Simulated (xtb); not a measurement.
# GFN2-xTB run of C2H2BClO (SMILES ClBC1=CO1)

Wanted: a structure relaxation of C2H2BClO. 

The results are computed with xtb 6.7.1.

5 further runs of the same task are left out: 5 set aside as unsound or not needed.

### 1 Starting point

C2H2BClO has 7 atoms, charge 0, and is taken as a singlet. As SMILES, `ClBC1=CO1`. The coordinates come from a GFN2-xTB relaxation. This is one conformer, not always the lowest. The run starts from this shape.

Bond lengths: Cl1–B2 1.703 Å, B2–C3 1.481 Å, C3–C4 1.306 Å, C4–O5 1.317 Å, B2–H6 1.172 Å, C4–H7 1.067 Å. Angles: Cl1–B2–C3 121.4°, B2–C3–C4 173.1°, C3–C4–O5 76.4°, Cl1–B2–H6 120.7°, C3–B2–H6 117.9°, C3–C4–H7 151.8°, O5–C4–H7 131.8°. A long bond or contact: C3–O5 1.622 Å.

### 2 A structure relaxation at GFN2-xTB

Contents of mol.coord:

```
$coord
     -3.930611441960      1.092450672646      2.655367561279  cl
     -1.163107532446     -0.461622297724      2.120008150173  b
      0.288958021717     -0.079670853414     -0.240770005539  c
      1.781671584820      0.089799785442     -2.198677448741  c
     -0.102101902514      1.614827665276     -2.765538594345  o
     -0.336427941967     -1.855068547500      3.630126090884  h
      3.461619212351     -0.400697527466     -3.200515753711  h
$end
```

Started as:

```
$ xtb mol.coord --gfn 2 -o vtight | tee mol.out
```

What it wrote:

```text
* xtb version 6.7.1
[...]
          :  # basis functions                  28          :
[...]
          :  # electrons                        26          :
[...]
          :  Hamiltonian                  GFN2-xTB          :
[...]
          :  net charge                          0          :
          :  unpaired electrons                  0          :
[...]
   *** convergence criteria satisfied after 16 iterations ***
[...]
   *** GEOMETRY OPTIMIZATION CONVERGED AFTER 8 ITERATIONS ***
[...]
   *** convergence criteria satisfied after 3 iterations ***
[...]
         ::                     SUMMARY                     ::
         :::::::::::::::::::::::::::::::::::::::::::::::::::::
         :: total energy             -15.061619093441 Eh    ::
         :: gradient norm              0.000096458459 Eh/a0 ::
         :: HOMO-LUMO gap              2.460045088843 eV    ::
         ::.................................................::
         :: SCC energy               -15.198728958071 Eh    ::
         :: -> isotropic ES            0.047026206173 Eh    ::
         :: -> anisotropic ES         -0.000228481293 Eh    ::
         :: -> anisotropic XC          0.001098367285 Eh    ::
         :: -> dispersion             -0.003708213920 Eh    ::
         :: repulsion energy           0.137109864630 Eh    ::
         :: add. restraining           0.000000000000 Eh    ::
         :: total charge               0.000000000000 e     ::
         :::::::::::::::::::::::::::::::::::::::::::::::::::::
[...]
        13        2.0000           -0.3994028             -10.8683 (HOMO)
        14                         -0.3089978              -8.4083 (LUMO)
[...]
     #   Z          covCN         q      C6AA      α(0)
     1  17 cl       0.840    -0.186   104.918    15.670
     2   5 b        2.668     0.288    17.319     7.001
     3   6 c        2.670    -0.010    28.255     8.698
     4   6 c        2.762     0.168    24.369     8.084
     5   8 o        1.622    -0.295    18.933     5.873
     6   1 h        0.938    -0.051     4.118     3.173
     7   1 h        0.927     0.086     1.914     2.163
[...]
     #   Z sym  total        # sym  WBO       # sym  WBO       # sym  WBO
 ---------------------------------------------------------------------------
     1  17 cl   1.269 --     2 b    1.141
     2   5 b    3.429 --     3 c    1.194     1 cl   1.141     6 h    0.950
     3   6 c    3.751 --     4 c    1.690     2 b    1.194     5 o    0.818
     4   6 c    3.913 --     3 c    1.690     5 o    1.162     7 h    0.954
     5   8 o    2.142 --     4 c    1.162     3 c    0.818
     6   1 h    0.997 --     2 b    0.950
     7   1 h    0.993 --     4 c    0.954
 ---------------------------------------------------------------------------
[...]
molecular dipole:
                 x           y           z       tot (Debye)
 q only:        1.038      -0.736       0.102
   full:        1.126      -0.645      -0.159       3.322
molecular quadrupole (traceless):
[...]
          | TOTAL ENERGY              -15.061619093441 Eh   |
          | GRADIENT NORM               0.000096458459 Eh/α |
          | HOMO-LUMO GAP               2.460045088843 eV   |
           -------------------------------------------------
[...]
```

Standard error:

```text
normal termination of xtb
```

It took 0.11 s on 1 thread of Intel Xeon at 2.70GHz, shared host.

Step by step:

```
step  energy from the first frame kept (eV)
   0                                 0.0000
   1                                 0.0014
   2                                 0.0000
   3                                -0.0002
   4                                -0.0002
   5                                -0.0002
   6                                -0.0002
   7                                -0.0002
```

After the run. Bond lengths: Cl1–B2 1.703 Å, B2–C3 1.481 Å, C3–C4 1.306 Å, C4–O5 1.318 Å, B2–H6 1.172 Å, C4–H7 1.067 Å. Angles: Cl1–B2–C3 121.3°, B2–C3–C4 173.1°, C3–C4–O5 76.3°, Cl1–B2–H6 120.8°, C3–B2–H6 117.9°, C3–C4–H7 151.9°, O5–C4–H7 131.8°. A long bond or contact: C3–O5 1.621 Å.

### 3 Results

At GFN2-xTB:

| quantity | value |
| --- | --- |
| total energy at the end | -15.06162 Eh |
| dipole moment | 3.32 D |
| HOMO energy | -10.87 eV |
| LUMO energy | -8.41 eV |
| HOMO–LUMO gap | 2.46 eV |
| dispersion energy | -9.74 kJ/mol |
| mean polarisability (D4 model) | 50.7 bohr³ |

In words: At the final geometry: Bond lengths: Cl1–B2 1.703 Å, B2–C3 1.481 Å, C3–C4 1.306 Å, C4–O5 1.318 Å, B2–H6 1.172 Å, C4–H7 1.067 Å. Angles: Cl1–B2–C3 121.3°, B2–C3–C4 173.1°, C3–C4–O5 76.3°, Cl1–B2–H6 120.8°, C3–B2–H6 117.9°, C3–C4–H7 151.9°, O5–C4–H7 131.8°. A long bond or contact: C3–O5 1.621 Å. The optimisation took 8 steps and changed the energy by -0.000 eV. Mulliken charges run from -0.29 on O5 to +0.29 on B2.
